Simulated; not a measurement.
**SnH− (triplet): inputs that go wrong at distance Sn1–H2 = 1.636 Å**

2 inputs are run for SnH− (triplet) as typed; the log has to tell whether the result can be used and what must change.

Computed with an electronic-structure code, Gaussian basis. Level: the settings change from run to run.

26 further runs of the same task are left out: 20 that didn't finish, 6 set aside as unsound or not needed.

### 1 The geometry

The geometry derives from a PBE0/def2-TZVPD stationary point (not a proven minimum). One bond is set to the value named and the two fragments are kept rigid. No spin-orbit coupling is included. Elements past krypton take def2 core potentials.

2 atoms, charge -1, spin multiplicity 3.

Atoms are counted from 1 here; the program's logs count them from 0.

Bond lengths: Sn1–H2 1.636 Å.

### 2 Input 1

in.yaml

```yaml
crystal:
  periodic: [false, false, false]
  atoms:
    - {symbol: Sn, position_ang: [0.000000, 0.000000, 0.000000]}
    - {symbol: H, position_ang: [0.000000, 0.000000, 1.636000]}
basis:
  gaussian: {orbitals: def2-SVPD, fitting: {mean_field: def2-universal-jkfit}}
total_charge: -1
magnetization: {spin_polarized: false, initial_magnetization: 2}
correlation: {active_space: {window: {electrons: 4, orbitals: 4}, states: [{multiplicity: 3, weights: [1, 1]}], root: 5}}
scf: {lower_state_search: full}
```

Started as:

```console
$ dft run in.yaml --threads 1 --pin off --events-out ev --progress --plain --max-ram 2393MiB
```

Output:

```text
Error: the active space averages no state 5, counted from zero
```

It took 0.06 s on 1 thread of AMD EPYC, shared host.

What is wrong: The run was refused. The root asked for lies beyond the states averaged. Fix: average more states or name a lower root.

### 3 Input 2

in.yaml

```yaml
crystal:
  periodic: [false, false, false]
  atoms:
    - {symbol: Sn, position_ang: [0.000000, 0.000000, 0.000000]}
    - {symbol: H, position_ang: [0.000000, 0.000000, 1.636000]}
basis:
  gaussian: {orbitals: def2-SVP}
total_charge: -1
magnetization: {spin_polarized: false, initial_magnetization: 2}
hamiltonian: {xc: pbe}
correlation: {method: fic_mrcisd_q, electrons: valence, active_space: {window: {electrons: 4, orbitals: 4}}}
accuracy: high
```

Launched as before.

Output:

```text
Error: invalid value for `correlation.active_space`: it starts from restricted Hartree–Fock orbitals; set hamiltonian.xc: hf without magnetization.spin_polarized
```

Wall time 0.08 s (1 thread of AMD EPYC, shared host).

What is wrong: The run was refused. An active space is asked on a functional's orbitals. To mend it, start from Hartree-Fock.

### 4 Summary

```tsv
input	level	ended	cause	time
1	CASSCF(4,4)/def2-SVPD	refused	the root asked for lies beyond the states averaged	0.06 s
2	MRCISD+Q(4,4)/def2-SVP	refused	an active space is asked on a functional's orbitals	0.08 s
```

2 refused.
